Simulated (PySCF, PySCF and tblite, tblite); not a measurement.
# C6H9F2+: a path driven as rotation about a bond, and NMR exchange, part 2 of 2

PySCF and tblite. Atoms count from 0.

## (7) Shieldings, saddle of leg 1: PBE0/pcSseg-1

What the job is given:

```
{"job": {"kind": "nmr", "xc": "PBE0", "basis": "pcSseg-1", "pop": false}, "charge": 1, "multiplicity": 1}
C     -1.602211     1.496754     0.905750
C     -1.481259     0.331585     0.297999
C     -0.359893    -0.520881     0.020878
C      0.038110    -1.541499     0.954877
C      0.398770    -0.330037    -1.227863
C      1.616722     0.601106    -0.930716
F      2.385906     0.050674     0.023886
F      1.198554     1.784191    -0.466191
H     -0.749522     2.016511     1.310400
H     -2.559317     1.975189     1.013445
H     -2.375657    -0.163699    -0.099966
H      0.297128    -2.491236     0.479911
H      1.002874    -1.203948     1.377006
H     -0.658868    -1.677475     1.778759
H     -0.191875     0.176583    -1.993462
H      0.816124    -1.263236    -1.611467
H      2.224415     0.759419    -1.833245
```

What it wrote:

```text
coarse grid: 14272 points
cycle   1  E = -432.6967485922  dE =  1.359e+00  |g| = 7.840e-01  |ddm| = 3.553e+00
cycle   2  E = -432.5563645171  dE =  1.404e-01  |g| = 1.196e+00  |ddm| = 1.404e+00
cycle   3  E = -432.8138608870  dE = -2.575e-01  |g| = 1.020e-01  |ddm| = 8.688e-01
cycle   4  E = -432.8154952844  dE = -1.634e-03  |g| = 5.863e-02  |ddm| = 1.278e-01
cycle   5  E = -432.8163289477  dE = -8.337e-04  |g| = 1.692e-02  |ddm| = 5.991e-02
cycle   6  E = -432.8163918929  dE = -6.295e-05  |g| = 2.818e-03  |ddm| = 1.331e-02
cycle   7  E = -432.8163935999  dE = -1.707e-06  |g| = 4.752e-04  |ddm| = 2.594e-03
final grid: 138808 points
cycle   8  E = -432.8768091725  dE = -4.906e-05  |g| = 7.748e-03  |ddm| = 3.202e-02
cycle   9  E = -432.8768059363  dE =  3.236e-06  |g| = 9.250e-03  |ddm| = 1.211e-02
cycle  10  E = -432.8768231948  dE = -1.726e-05  |g| = 1.222e-03  |ddm| = 6.349e-03
cycle  11  E = -432.8768234386  dE = -2.438e-07  |g| = 2.079e-04  |ddm| = 8.675e-04
cycle  12  E = -432.8768234454  dE = -6.774e-09  |g| = 7.604e-05  |ddm| = 1.792e-04
cycle  13  E = -432.8768234465  dE = -1.165e-09  |g| = 3.361e-05  |ddm| = 8.689e-05
cycle  14  E = -432.8768234468  dE = -2.813e-10  |g| = 5.099e-06  |ddm| = 3.057e-05
converged SCF energy = -432.8768234468

GIAO shielding tensors (ppm)
atom      isotropic    diamagn.    paramagn.     s11        s22        s33       span
  0 C       66.505     254.253    -187.747    -14.197     31.418    182.295    196.491
  1 C       28.481     261.861    -233.379    -64.601     57.162     92.883    157.483
  2 C     -165.363     265.115    -430.478   -333.401   -313.463    150.776    484.176
  3 C      126.104     251.054    -124.950     76.914    149.544    151.855     74.941
  4 C      117.260     254.947    -137.687     76.747    128.004    147.029     70.283
  5 C       63.484     237.251    -173.767     48.191     62.258     80.005     31.814
  6 F      282.516     475.589    -193.073    188.682    276.938    381.927    193.245
  7 F      276.718     476.607    -199.889    198.248    276.283    355.624    157.375
  8 H       25.763      31.287      -5.524     22.991     24.976     29.322      6.331
  9 H       25.397      27.068      -1.670     23.672     24.784     27.735      4.063
 10 H       24.317      28.697      -4.380     23.623     24.377     24.952      1.329
 11 H       26.870      27.913      -1.042     23.420     26.060     31.131      7.711
 12 H       26.941      28.311      -1.370     24.045     26.552     30.225      6.181
 13 H       26.967      28.975      -2.008     23.893     26.677     30.332      6.440
 14 H       26.678      31.009      -4.331     24.267     26.682     29.084      4.817
 15 H       27.285      30.719      -3.433     24.330     26.884     30.642      6.312
 16 H       24.747      25.807      -1.060     21.940     23.604     28.697      6.757
```

Run time: 20 s. Hardware: 1 thread of Arm Neoverse V2, shared host; peak memory 0.85 GiB.

This run: HOMO -13.00 eV, LUMO -8.95 eV.

## (8) Shieldings, end: PBE0/pcSseg-1

What the job is given:

```
{"job": {"kind": "nmr", "xc": "PBE0", "basis": "pcSseg-1", "pop": false}, "charge": 1, "multiplicity": 1}
C     -1.642008     1.554469     0.275889
C     -1.266919     0.341435     0.742427
C     -0.376219    -0.550538     0.099458
C     -0.091797    -1.838216     0.697480
C      0.411990    -0.145387    -1.083100
C      1.612949     0.728306    -0.613538
F      2.326097     0.053836     0.303227
F      1.169913     1.852079    -0.027590
H     -1.371880     1.934505    -0.697146
H     -2.264514     2.200314     0.876093
H     -1.656670     0.014246     1.699358
H     -0.016408    -2.632667    -0.048676
H      0.923689    -1.789800     1.124827
H     -0.781126    -2.112842     1.492166
H     -0.161842     0.464240    -1.782329
H      0.833026    -1.007755    -1.601294
H      2.272317     0.997991    -1.450988
```

What it wrote:

```text
coarse grid: 14272 points
cycle   1  E = -432.7496225469  dE =  1.291e+00  |g| = 7.237e-01  |ddm| = 3.563e+00
cycle   2  E = -432.6529208003  dE =  9.670e-02  |g| = 1.071e+00  |ddm| = 1.097e+00
cycle   3  E = -432.8415717532  dE = -1.887e-01  |g| = 1.064e-01  |ddm| = 6.584e-01
cycle   4  E = -432.8433348581  dE = -1.763e-03  |g| = 6.684e-02  |ddm| = 1.392e-01
cycle   5  E = -432.8445388255  dE = -1.204e-03  |g| = 1.684e-02  |ddm| = 6.516e-02
cycle   6  E = -432.8445998670  dE = -6.104e-05  |g| = 2.792e-03  |ddm| = 1.382e-02
cycle   7  E = -432.8446015747  dE = -1.708e-06  |g| = 4.409e-04  |ddm| = 2.507e-03
final grid: 138808 points
cycle   8  E = -432.9045611568  dE = -5.195e-05  |g| = 7.789e-03  |ddm| = 3.213e-02
cycle   9  E = -432.9045584203  dE =  2.736e-06  |g| = 9.120e-03  |ddm| = 1.210e-02
cycle  10  E = -432.9045754330  dE = -1.701e-05  |g| = 1.330e-03  |ddm| = 6.408e-03
cycle  11  E = -432.9045757271  dE = -2.941e-07  |g| = 3.097e-04  |ddm| = 1.038e-03
cycle  12  E = -432.9045757420  dE = -1.488e-08  |g| = 1.958e-04  |ddm| = 3.772e-04
cycle  13  E = -432.9045757521  dE = -1.007e-08  |g| = 2.295e-05  |ddm| = 1.749e-04
cycle  14  E = -432.9045757522  dE = -1.116e-10  |g| = 5.719e-06  |ddm| = 2.443e-05
converged SCF energy = -432.9045757522

GIAO shielding tensors (ppm)
atom      isotropic    diamagn.    paramagn.     s11        s22        s33       span
  0 C      -10.810     256.283    -267.093   -123.550    -80.237    171.357    294.907
  1 C       34.264     255.848    -221.585    -69.558     22.514    149.835    219.394
  2 C      -79.529     263.879    -343.407   -220.264   -177.874    159.551    379.815
  3 C      137.593     249.739    -112.146    101.903    144.651    166.226     64.323
  4 C      132.240     254.380    -122.140     99.123    134.740    162.857     63.734
  5 C       71.941     237.132    -165.191     52.792     70.976     92.055     39.263
  6 F      302.169     475.213    -173.043    205.168    314.049    387.291    182.123
  7 F      296.874     475.850    -178.976    202.959    282.714    404.950    201.991
  8 H       22.929      31.416      -8.486     16.330     23.381     29.077     12.747
  9 H       22.614      27.101      -4.487     18.934     23.245     25.664      6.729
 10 H       23.187      31.326      -8.139     20.353     22.165     27.043      6.690
 11 H       27.585      27.843      -0.257     23.628     26.938     32.190      8.562
 12 H       27.432      28.105      -0.673     23.888     27.345     31.064      7.175
 13 H       27.830      28.842      -1.012     23.878     26.629     32.984      9.106
 14 H       27.682      31.864      -4.182     24.292     26.462     32.291      7.998
 15 H       27.526      31.126      -3.600     24.184     27.370     31.025      6.841
 16 H       24.898      26.367      -1.469     21.873     23.582     29.239      7.366
```

Wall time 19 s (1 thread of Arm Neoverse V2, shared host); peak memory 0.85 GiB.

In short: HOMO -14.16 eV, LUMO -8.92 eV.

## (9) The path in numbers

What the job is given:

```
{"job": {"smiles": "C=C[C+](C)CC(F)F", "charge": 1, "mult": 1, "motion": "rotation", "what": "allyl or dienyl ion", "atoms": [1, 2], "drives": [{"terms": [["t", [0, 1, 2, 3], 0.25], ["t", [0, 1, 2, 4], 0.25], ["t", [10, 1, 2, 3], 0.25], ["t", [10, 1, 2, 4], 0.25]], "by": 180, "n": 12}], "study": "path", "level": {"kind": "nmr", "xc": "PBE0", "basis": "pcSseg-1"}, "fields": [90, 600, 900], "first": 5, "seed": 515, "kind": "path"}, "charge": 1, "multiplicity": 1}
C     -2.029797     0.916610     1.256293
C     -1.199544     0.742588     0.204881
C     -0.278183    -0.323438     0.056413
C      0.145371    -1.183183     1.140408
C      0.396284    -0.471007    -1.250140
C      1.632763     0.478307    -1.290716
F      2.460538     0.179860    -0.275078
F      1.247448     1.751242    -1.129017
H     -2.121195     0.206809     2.064174
H     -2.684047     1.773455     1.300872
H     -1.243641     1.457810    -0.609426
H      0.168808    -2.232758     0.835115
H      1.203691    -0.958091     1.350349
H     -0.415384    -1.058334     2.061181
H     -0.248643    -0.171572    -2.078976
H      0.776280    -1.481230    -1.407814
H      2.182253     0.384962    -2.238431
```

What it wrote:

```text
stationary points (kcal/mol above the start)
  n  kind          group   xTB      DFT    lowest mode
  0  minimum      C1       0.00     0.00      51.8
  1  saddle       C1       9.40    17.18    -261.1
  2  minimum      C1      -0.50    -0.36      52.9

GFN2-xTB energies: T/K, barrier G, reaction G (kcal/mol), k forward, k back (1/s)
 150.00     8.30    -0.42       2.53      0.617
 200.00     8.35    -0.41   3.13e+03    1.1e+03
 250.00     8.41    -0.41   2.32e+05   1.01e+05
 298.15     8.47    -0.41   3.83e+06   1.91e+06
 350.00     8.55    -0.42   3.36e+07   1.85e+07
 400.00     8.62    -0.42   1.62e+08   9.55e+07
 500.00     8.79    -0.44    1.5e+09   9.65e+08

PBE0/pcSseg-1 + D3(BJ) energies: T/K, barrier G, reaction G (kcal/mol), k forward, k back (1/s)
 150.00    16.08    -0.28   1.18e-11   4.61e-12
 200.00    16.13    -0.27   9.92e-06   4.98e-06
 250.00    16.19    -0.27     0.0369     0.0214
 298.15    16.25    -0.27       7.62       4.82
 350.00    16.32    -0.27        468        315
 400.00    16.40    -0.28   9.12e+03   6.41e+03
 500.00    16.57    -0.30   5.98e+05   4.43e+05
```

Barriers by level (kcal/mol; entropies in cal/(mol K)). Zero-point and thermal terms come from xTB in every row. ΔG‡ leaves symmetry out; the rate counts one path; effective ΔG‡, where given, is the barrier that would give that rate by Eyring's equation alone:

```
                 level    ΔE‡  with zero-point    ΔH‡   ΔS‡  ΔG‡ (298 K)  ΔE of reaction  k at 298 K (1/s)  effective ΔG‡
              GFN2-xTB   9.40             8.20   7.92  -1.9         8.47           -0.50           3.8e+06           8.47
PBE0/pcSseg-1 + D3(BJ)  17.18            15.97  15.70  -1.9        16.25           -0.36               7.6          16.25
```

Sites that the driver pairs across this motion, and where their lines would merge (no couplings; faster rotations or exchange between molecules can average them sooner):

```
nucleus      sites: shielding (ppm)  proton frequency (MHz)  spread (Hz)  coalescence (K)  lines at 298 K
    ¹⁹F  F6: 291.7; F6 (end): 302.2                     900         8834              413               –
    ¹⁹F  F7: 291.7; F7 (end): 296.9                     900         4358              399               –
    ¹³C   C0: -2.5; C0 (end): -10.8                     900         1878              384               –
    ¹³C  C3: 145.5; C3 (end): 137.6                     900         1781              383               –
    ¹³C  C4: 124.7; C4 (end): 132.2                     900         1704              382               –
    ¹³C  C2: -85.7; C2 (end): -79.5                     900         1392              378               –
    ¹³C    C5: 66.8; C5 (end): 71.9                     900         1167              375               –
     ¹H  H9: 22.94; H9 (end): 22.61                     900          296              353               –
```

Rows that set an atom against itself at the end compare its shielding in the two forms.

## (10) Outcome

This closing draws on all 2 parts.

| quantity | value |
| --- | --- |
| barrier (PBE0/pcSseg-1 + D3(BJ)) | ΔE‡ 17.2, ΔG‡(298 K) 16.2 kcal/mol |
| barrier (GFN2-xTB) | ΔE‡ 9.4 kcal/mol |
| rate at 298 K | 7.6 s⁻¹ |
| end of the path | -0.4 kcal/mol from the start |

In words: DFT puts the top 17.2 kcal/mol above the start (xTB: 9.4); the rate from the DFT barrier is 7.6 s⁻¹ at 298 K. An error of 1.4 kcal/mol changes that rate tenfold.
